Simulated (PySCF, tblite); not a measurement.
**C₅H₈N₂S₂: geometry, infrared bands and NMR shifts**

Aim: predict the infrared bands and NMR shifts of C₅H₈N₂S₂ (`CCc1snnc1SC`).

Programs: tblite 0.8.0 and PySCF 2.14.0, with density-fitted response routines of our own. Each step states its level of theory. These are calculated values for one molecule in the gas phase, unless marked as measured. Atoms are numbered from 0 throughout.

## 1. The starting structure

17 atoms, charge 0, multiplicity 1; geometry from: force field or distance geometry start.

Bonds of the start (Å): C0–C1 1.52, C1–C2 1.49, C2–S3 1.74, S3–N4 1.67, N4–N5 1.31, N5–C6 1.38, C6–S7 1.77, S7–C8 1.81, C6–C2 1.38, C0–H9 1.10, C0–H10 1.10, C0–H11 1.09, C1–H12 1.10, C1–H13 1.11, C8–H14 1.09, C8–H15 1.09, C8–H16 1.10.

## 2. Optimising the geometry with GFN2-xTB

The job: settings as JSON, then the geometry in Å.

```
{"job": {"kind": "relax", "xc": "GFN2-xTB", "basis": "xTB"}, "charge": 0, "multiplicity": 1}
C     -2.474700    -0.809900    -0.296800
C     -1.841400     0.202100     0.636300
C     -0.638000     0.848100     0.031100
S     -0.784200     2.356200    -0.816400
N      0.843800     2.408100    -1.164600
N      1.508100     1.368900    -0.708600
C      0.688700     0.486800    -0.031600
S      1.346300    -0.983500     0.693700
C      3.089800    -0.845500     0.245500
H     -2.831500    -0.325400    -1.212500
H     -3.351900    -1.275200     0.183600
H     -1.786700    -1.604500    -0.573700
H     -2.585300     0.951600     0.945100
H     -1.540000    -0.310800     1.570000
H      3.203200    -0.811100    -0.840200
H      3.624200    -1.707600     0.645200
H      3.522500     0.063600     0.684000
```

Command:

```bash
OMP_NUM_THREADS=1 python probes_run.py task.json out
```

One launch serves the whole session: the jobs run in the order shown.

What it wrote:

```text
step      E/eV     max force
  0    -737.16568    2.856
  1    -737.30936    0.812
  2    -737.32174    0.277
  3    -737.33187    0.277
  4    -737.33865    0.219
  5    -737.34213    0.210
  6    -737.34462    0.153
  7    -737.34636    0.109
  8    -737.34784    0.098
  9    -737.34909    0.101
 10    -737.35033    0.090
 11    -737.35160    0.094
 12    -737.35303    0.101
 13    -737.35468    0.105
 14    -737.35643    0.131
 15    -737.35793    0.098
 16    -737.35891    0.072
 17    -737.35948    0.059
 18    -737.35990    0.055
 19    -737.36028    0.048
 20    -737.36058    0.048
 21    -737.36075    0.034
 22    -737.36084    0.020
 23    -737.36091    0.024
 24    -737.36098    0.026
 25    -737.36106    0.021
 26    -737.36113    0.019
 27    -737.36119    0.017
 28    -737.36126    0.022
 29    -737.36136    0.032
 30    -737.36149    0.036
 31    -737.36161    0.029
 32    -737.36171    0.025
 33    -737.36178    0.025
 34    -737.36185    0.022
 35    -737.36192    0.025
 36    -737.36198    0.017
 37    -737.36202    0.014
 38    -737.36204    0.012
 39    -737.36206    0.010
```

Step by step: (not every step is listed)

| step | energy from step 0 (eV) | largest force (eV/Å) |
| --- | --- | --- |
| 0 | 0.0000 | 2.8558 |
| 1 | -0.1437 | 0.8119 |
| 2 | -0.1561 | 0.2770 |
| 3 | -0.1662 | 0.2768 |
| 4 | -0.1730 | 0.2190 |
| 5 | -0.1765 | 0.2101 |
| 6 | -0.1789 | 0.1531 |
| 7 | -0.1807 | 0.1089 |
| 8 | -0.1822 | 0.0982 |
| 10 | -0.1847 | 0.0902 |
| 12 | -0.1874 | 0.1009 |
| 14 | -0.1908 | 0.1312 |
| 16 | -0.1932 | 0.0717 |
| 18 | -0.1942 | 0.0546 |
| 20 | -0.1949 | 0.0478 |
| 22 | -0.1952 | 0.0197 |
| 24 | -0.1953 | 0.0262 |
| 26 | -0.1955 | 0.0191 |
| 28 | -0.1956 | 0.0216 |
| 30 | -0.1958 | 0.0361 |
| 32 | -0.1960 | 0.0251 |
| 34 | -0.1962 | 0.0219 |
| 35 | -0.1962 | 0.0252 |
| 36 | -0.1963 | 0.0167 |
| 37 | -0.1963 | 0.0140 |
| 38 | -0.1964 | 0.0120 |
| 39 | -0.1964 | 0.0097 |

Close pairs (by a distance rule), those that changed most:

| bond | before (Å) | after (Å) | change (Å) |
| --- | --- | --- | --- |
| N4–N5 | 1.315 | 1.258 | -0.057 |
| N5–C6 | 1.381 | 1.344 | -0.037 |
| C2–S3 | 1.736 | 1.716 | -0.020 |
| C6–S7 | 1.766 | 1.747 | -0.020 |
| C0–H10 | 1.103 | 1.087 | -0.017 |
| C0–C1 | 1.515 | 1.531 | +0.016 |
| C1–H13 | 1.107 | 1.093 | -0.014 |
| C8–H16 | 1.098 | 1.085 | -0.013 |

The end geometry stands in the next job.

## 3. Harmonic vibrations with GFN2-xTB

The job: settings as JSON, then the geometry in Å.

```
{"job": {"kind": "ir", "xc": "GFN2-xTB", "basis": "xTB"}, "charge": 0, "multiplicity": 1}
C     -2.440193    -0.798606    -0.303895
C     -1.805288     0.196150     0.671665
C     -0.652507     0.885110     0.040805
S     -0.743972     2.363707    -0.825763
N      0.869863     2.313374    -1.187281
N      1.456502     1.300419    -0.726824
C      0.664807     0.463459    -0.034781
S      1.288787    -1.000966     0.684676
C      3.038082    -0.813403     0.248836
H     -2.784384    -0.284814    -1.199065
H     -3.288174    -1.290793     0.164343
H     -1.714736    -1.555618    -0.591546
H     -2.548473     0.932657     0.981840
H     -1.449574    -0.340998     1.554582
H      3.131307    -0.774116    -0.831421
H      3.549602    -1.682326     0.649747
H      3.421354     0.098793     0.694172
```

What it wrote:

```text
mode    cm-1     km/mol
  1      23.4      0.04
  2      49.6      5.63
  3     110.9      0.28
  4     128.7      1.35
  5     142.6      3.34
  6     189.4      0.71
  7     196.2      1.77
  8     245.9      0.18
  9     344.9      2.83
 10     376.7      5.33
 11     432.7      0.96
 12     534.1      1.99
 13     600.6      1.23
 14     639.3      2.08
 15     699.7     10.68
 16     736.0      5.76
 17     760.6     18.69
 18     828.3      3.35
 19     911.5     75.19
 20     953.2      0.63
 21     960.2      6.28
 22    1003.6     18.42
 23    1074.3     10.92
 24    1090.7     23.17
 25    1171.1      5.24
 26    1241.3      3.02
 27    1285.2      5.15
 28    1313.0      0.96
 29    1316.6      0.93
 30    1366.4    156.55
 31    1405.8      6.17
 32    1430.5      6.53
 33    1437.7     11.12
 34    1457.2     24.13
 35    1470.1     46.75
 36    1493.8      1.92
 37    1498.6      6.85
 38    2970.8     12.52
 39    2986.8     15.03
 40    3034.7     25.43
 41    3044.5      0.88
 42    3046.0     29.70
 43    3048.4     19.53
 44    3050.4      2.67
 45    3063.8      4.56
```

Which atoms move in the most intense modes:

| cm⁻¹ | km/mol | atoms |
| --- | --- | --- |
| 912 | 75.2 | C2 27 %, N5 22 %, N4 13 %, C6 11 % |
| 1091 | 23.2 | H12 26 %, C6 18 %, C1 17 %, H11 12 % |
| 1366 | 156.6 | N5 44 %, N4 41 % |
| 1457 | 24.1 | H12 40 %, H13 35 %, C2 10 % |
| 1470 | 46.8 | C2 40 %, C6 21 % |
| 3035 | 25.4 | H9 92 % |
| 3046 | 29.7 | H11 64 %, H10 26 % |
| 3048 | 19.5 | H10 67 %, H11 28 % |

## 4. Chemical shifts: PBE0/pcSseg-1

The job, as its differences from that of step 3:

```diff
@@ -1,2 +1,2 @@
-{"job": {"kind": "ir", "xc": "GFN2-xTB", "basis": "xTB"}, "charge": 0, "multiplicity": 1}
+{"job": {"kind": "nmr", "xc": "PBE0", "basis": "pcSseg-1"}, "charge": 0, "multiplicity": 1}
 C     -2.440193    -0.798606    -0.303895
```

With the program's defaults for keys left out, this is: GIAO PBE0/pcSseg-1 NMR shielding, non-relativistic, gas phase.

What it wrote:

```text
coarse grid: 15768 points
cycle   1  E = -1100.3946451553  dE =  1.516e+00  |g| = 3.823e-01  |ddm| = 4.215e+00
cycle   2  E = -1100.3884252160  dE =  6.220e-03  |g| = 4.081e-01  |ddm| = 7.909e-01
cycle   3  E = -1100.4275658265  dE = -3.914e-02  |g| = 1.150e-01  |ddm| = 5.016e-01
cycle   4  E = -1100.4298852817  dE = -2.319e-03  |g| = 5.678e-02  |ddm| = 1.601e-01
cycle   5  E = -1100.4306407806  dE = -7.555e-04  |g| = 9.547e-03  |ddm| = 6.671e-02
cycle   6  E = -1100.4306569935  dE = -1.621e-05  |g| = 5.722e-03  |ddm| = 1.463e-02
cycle   7  E = -1100.4306641197  dE = -7.126e-06  |g| = 1.675e-03  |ddm| = 6.592e-03
final grid: 144496 points
cycle   8  E = -1100.4865519593  dE = -2.120e-05  |g| = 1.241e-02  |ddm| = 3.710e-02
cycle   9  E = -1100.4864817926  dE =  7.017e-05  |g| = 2.076e-02  |ddm| = 3.137e-02
cycle  10  E = -1100.4865851334  dE = -1.033e-04  |g| = 4.000e-03  |ddm| = 2.393e-02
cycle  11  E = -1100.4865892858  dE = -4.152e-06  |g| = 4.511e-04  |ddm| = 4.523e-03
cycle  12  E = -1100.4865893276  dE = -4.188e-08  |g| = 2.303e-04  |ddm| = 7.332e-04
cycle  13  E = -1100.4865893390  dE = -1.138e-08  |g| = 8.224e-05  |ddm| = 2.812e-04
cycle  14  E = -1100.4865893403  dE = -1.271e-09  |g| = 3.262e-05  |ddm| = 9.244e-05
cycle  15  E = -1100.4865893405  dE = -2.460e-10  |g| = 5.025e-06  |ddm| = 4.215e-05
converged SCF energy = -1100.4865893405

GIAO shielding tensors (ppm)
atom      isotropic    diamagn.    paramagn.     s11        s22        s33       span
  0 C      168.573     246.838     -78.265    153.067    166.783    185.870     32.803
  1 C      164.674     245.104     -80.431    146.815    170.182    177.024     30.209
  2 C       27.008     266.107    -239.099    -42.922     -0.374    124.320    167.242
  3 S      -52.313    1058.165   -1110.477   -474.233    121.968    195.327    669.559
  4 N     -185.122     321.143    -506.266   -513.813   -175.605    134.052    647.864
  5 N     -198.398     329.271    -527.669   -560.612   -185.120    150.539    711.151
  6 C       30.154     258.161    -228.007    -27.775     32.244     85.994    113.768
  7 S      527.817    1058.557    -530.740    345.517    482.720    755.216    409.699
  8 C      165.799     250.211     -84.412    154.415    162.149    180.833     26.418
  9 H       30.772      29.543       1.229     25.982     29.886     36.450     10.468
 10 H       30.433      27.842       2.591     26.200     26.653     38.447     12.247
 11 H       30.181      30.415      -0.234     24.467     31.269     34.807     10.340
 12 H       28.624      29.480      -0.856     22.938     27.971     34.964     12.025
 13 H       28.782      30.771      -1.988     24.082     28.948     33.317      9.235
 14 H       28.276      29.932      -1.655     23.070     25.820     35.939     12.869
 15 H       29.366      28.233       1.133     24.112     26.852     37.134     13.022
 16 H       28.453      29.454      -1.001     23.339     25.793     36.227     12.888
```

Run time: 81 s. Hardware: 1 thread of Arm Neoverse N1, shared host; peak memory 0.93 GiB.

Shifts follow as δ = σ(reference) − σ, with reference shieldings (ppm) from runs at the same level and on the same kind of geometry: 1H TMS 31.72, 13C TMS 186.9, 15N NH3 267.7, 33S CS2 504. The references are single molecules in the gas phase, so shifts against H2O, NH3 or PH3 are not on the usual liquid scales. Atoms listed in one row are averaged.

| atoms | environment | σ (ppm) | δ (ppm) | δ scaled to CDCl3 |
| --- | --- | --- | --- | --- |
| C2 | substituted aromatic carbon next to the ring sulfur | 27.0 | 159.9 | 149.8 |
| C6 | aromatic carbon bearing sulfur | 30.2 | 156.8 | 146.7 |
| C1 | sp3 CH2 on an aromatic ring | 164.7 | 22.3 | 19.8 |
| C8 | methyl carbon bonded to S | 165.8 | 21.1 | 14.3 |
| C0 | methyl carbon | 168.6 | 18.4 | 16.0 |
| H14, H15, H16 | hydrogen on a methyl carbon bonded to S | 28.70 | 3.02 | 2.95 |
| H12, H13 | hydrogen on an sp3 CH2 on an aromatic ring | 28.70 | 3.01 | 2.95 |
| H9, H10, H11 | hydrogen on a methyl carbon | 30.46 | 1.25 | 1.29 |
| S3 | aromatic ring sulfur | -52 | 556 | – |
| S7 | sulfide sulfur | 528 | -24 | – |
| N5 | pyridine-type nitrogen of an azole | -198.4 | 466.1 | – |
| N4 | pyridine-type nitrogen of an azole | -185.1 | 452.9 | – |

The scaled column applies a straight-line fit of computed shieldings to shifts measured in CDCl3, with any fitted terms for Cl, Br or S neighbours (root-mean-square error 0.16 ppm for H, 1.9 ppm for C).

Charges from the same density, by scheme (e):

| atoms | Mulliken | IAO | Hirshfeld | ESP fit |
| --- | --- | --- | --- | --- |
| C0 | -0.26 | -0.41 | -0.12 | 0.04 |
| C1 | -0.13 | -0.26 | -0.07 | -0.01 |
| C2 | -0.55 | -0.18 | -0.03 | -0.35 |
| S3 | 0.47 | 0.47 | 0.17 | 0.25 |
| N4 | -0.27 | -0.31 | -0.13 | -0.29 |
| N5 | -0.25 | -0.15 | -0.09 | -0.17 |
| C6 | 0.16 | -0.08 | -0.01 | 0.49 |
| S7 | 0.05 | 0.16 | 0.03 | -0.15 |
| C8 | -0.35 | -0.50 | -0.12 | -0.52 |

Mayer bond orders: C0–C1 1.04, C1–C2 1.04, C2–S3 1.26, S3–N4 1.13, N4–N5 1.54, N5–C6 1.22, C6–S7 1.04, S7–C8 1.00, C6–C2 1.36.

Ring of atoms C2, S3, N4, N5, C6: NICS(0) -11.0, NICS(1) -12.4, NICS(1)zz -28.6 ppm.

## 5. What came out

```
                                                              quantity                               value
                             strongest single infrared mode (GFN2-xTB)               1366 cm⁻¹, 157 km/mol
                                          zero-point energy (GFN2-xTB)                       78.9 kcal/mol
                                13C shifts against TMS (PBE0/pcSseg-1)  159.9, 156.8, 22.3, 21.1, 18.4 ppm
1H shifts against TMS (PBE0/pcSseg-1, means over atoms taken as alike)                3.02, 3.01, 1.25 ppm
                                33S shifts against CS2 (PBE0/pcSseg-1)                        556, -24 ppm
                                15N shifts against NH3 (PBE0/pcSseg-1)                    466.1, 452.9 ppm
```

What this shows: Relaxing lowered the energy by 0.196 eV in 39 steps; the bonded pair that moved most is N4–N5, from 1.315 to 1.258 Å. No mode is imaginary among the 45: a minimum at this level. The strongest single mode, at 1366 cm⁻¹, moves mainly N5 and N4. GFN2-xTB is a fitted tight-binding method: band positions and strengths are rough. Its intensities can rank the bands wrongly. At PBE0/pcSseg-1: The largest span, 711 ppm, is at N5, where the paramagnetic term is -528 ppm. NICS(1)zz of -29 ppm above the planar ring from C2 marks a diatropic (aromatic) ring current.
